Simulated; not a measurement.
# B2PLYP/def2-TZVP run of CH6Si (methylsilane)

Aim: the electronic atomisation energy of CH6Si (methylsilane) at B2PLYP/def2-TZVP, from 4 runs. 

The results are computed with an electronic-structure code.

45 further runs of the same task are left out: 45 set aside as unsound or not needed.

### Step 1. The molecule

CH6Si has 8 atoms, charge 0, and is taken as a singlet. As SMILES, `C[SiH3]`. The coordinates come from a PBE0-D4/def2-TZVP relaxation.

Bond lengths: C1–Si2 1.871 Å, C1–H3 1.092 Å, C1–H4 1.092 Å, C1–H5 1.092 Å, Si2–H6 1.488 Å, Si2–H7 1.488 Å, Si2–H8 1.488 Å. Some angles: C1–Si2–H6 110.7°, C1–Si2–H7 110.7°, C1–Si2–H8 110.7°, Si2–C1–H3 110.8°, Si2–C1–H4 110.8°, Si2–C1–H5 110.8°, H6–Si2–H7 108.2°, H6–Si2–H8 108.2°, H7–Si2–H8 108.2°, H3–C1–H4 108.1°.

### Step 2. A single-point energy at B2PLYP/def2-TZVP

in.yaml reads:

```yaml
crystal:
  periodic: [false, false, false]
  atoms:
    - {symbol: C, position_ang: [-0.181500, 0.239740, -0.940300]}
    - {symbol: Si, position_ang: [0.162420, -0.214550, 0.841500]}
    - {symbol: H, position_ang: [-1.240470, 0.112510, -1.175580]}
    - {symbol: H, position_ang: [0.395470, -0.391420, -1.619800]}
    - {symbol: H, position_ang: [0.086600, 1.280720, -1.133860]}
    - {symbol: H, position_ang: [-0.624960, 0.646220, 1.765390]}
    - {symbol: H, position_ang: [1.605560, -0.040010, 1.159870]}
    - {symbol: H, position_ang: [-0.203110, -1.633210, 1.102780]}
basis:
  gaussian:
    orbitals: def2-TZVP
hamiltonian:
  xc: {name: B2PLYP}
correlation:
  frozen_orbitals: {C: 1, H: 0, Si: 5}
accuracy: high
output: {orbitals: {seedname: orbitals}}
```

Started as:

```bash
$ dft run in.yaml --threads 1 --pin off --max-ram 3480MiB --events-out events.jsonl --progress --plain --runs-dir runs
```

The program printed:

```text
Warning: RAYON_NUM_THREADS=1 ignored (pool sized by the plan → 1); use --threads N
Functional definition: B2PLYP
  name "B2PLYP"
  parameter a = 0.53
  parameter c = 0.27
  exchange = (1 - a)*b88_x + a*exact_x
  correlation = (1 - c)*lyp_c + c*(mp2_os + mp2_ss)
1981 factors; integrals over basis functions are off by at most 3.8e-9 eV
mean field evaluation 1: about -9002.8022 eV, gradient 3.7e1 eV
mean field evaluation 2: about -9002.8042 eV, gradient 3.7e1 eV
mean field evaluation 4: about -9005.8278 eV, gradient 1.6e0 eV
mean field evaluation 8: about -9005.8354 eV, gradient 4.7e-2 eV
mean field evaluation 16: about -9005.8354 eV, gradient 1.5e-6 eV
mean field -9005.83544912 eV, -330.9583483806 hartree, gradient 3.8e-8 eV, S^2 0.000000; 0 other end points of the search recorded, 0 dependent functions left out
6 core orbitals not correlated: weight in the atoms' cores, before any rotation towards them, 1.000 or more for the frozen orbitals, at most 0.000 for the correlated occupied ones
reference -9005.83547526 eV, -330.9583493414 hartree; 7, 7 occupied and 91, 91 virtual orbitals, 1981 factors
second order -9.96543705 eV of doubles, -0.00000000 eV of singles
Total energy: -9008.52614327 eV, -331.0572295667 hartree
```

It took 8.7 s on 1 thread of Arm Neoverse V2, shared host; peak memory 0.28 GiB.

### Step 3. The C atom at the same level

molecule.yaml reads:

```yaml
crystal:
  periodic: [false, false, false]
  atoms:
    - {symbol: C, position_ang: [0.000000, 0.000000, 0.000000]}
basis:
  gaussian:
    orbitals: def2-TZVP
magnetization:
  spin_polarized: true
  initial_magnetization: 2
hamiltonian:
  xc: {name: B2PLYP}
correlation:
  frozen_orbitals: {C: 1}
accuracy: high
```

Run the same way, it converges to -37.82703 Eh (log not shown).

### Step 4. The H atom

in.yaml reads:

```yaml
crystal:
  periodic: [false, false, false]
  atoms:
    - {symbol: H, position_ang: [0.000000, 0.000000, 0.000000]}
basis:
  gaussian: {orbitals: def2-TZVP}
correlation: {frozen_orbitals: {H: 0}}
hamiltonian: {xc: {name: B2PLYP}}
accuracy: high
magnetization: {spin_polarized: true, initial_magnetization: 1}
```

Run the same way, it converges to -0.49861 Eh (log not shown).

### Step 5. The Si atom

in.yaml reads:

```yaml
crystal:
  periodic: [false, false, false]
  atoms:
    - symbol: Si
      position_ang: [0.000000, 0.000000, 0.000000]
basis:
  gaussian:
    orbitals: def2-TZVP
magnetization:
  spin_polarized: true
  initial_magnetization: 2
hamiltonian:
  xc: {name: B2PLYP}
correlation:
  frozen_orbitals: {Si: 5}
accuracy: high
```

Run the same way, it converges to -289.25296 Eh (log not shown).

### Step 6. Outcome

Level: B2PLYP/def2-TZVP, 6 core orbitals frozen.

| quantity | value |
| --- | --- |
| molecule: total energy | -331.05723 Eh |
| molecule: HOMO energy (SCF part's orbitals) | -10.41 eV |
| molecule: LUMO energy (SCF part's orbitals) | 1.60 eV |
| molecule: HOMO–LUMO gap (SCF part's orbitals) | 12.01 eV |
| C atom: total energy | -37.82703 Eh |
| C atom: ⟨S²⟩ | 2.006 |
| H atom: total energy | -0.49861 Eh |
| H atom: ⟨S²⟩ | 0.750 |
| Si atom: total energy | -289.25296 Eh |
| Si atom: ⟨S²⟩ | 2.007 |
| electronic atomisation energy | 26.818 eV |

Taking the molecule apart into free atoms costs 26.82 eV (618 kcal/mol), before zero-point energy and without spin-orbit coupling.
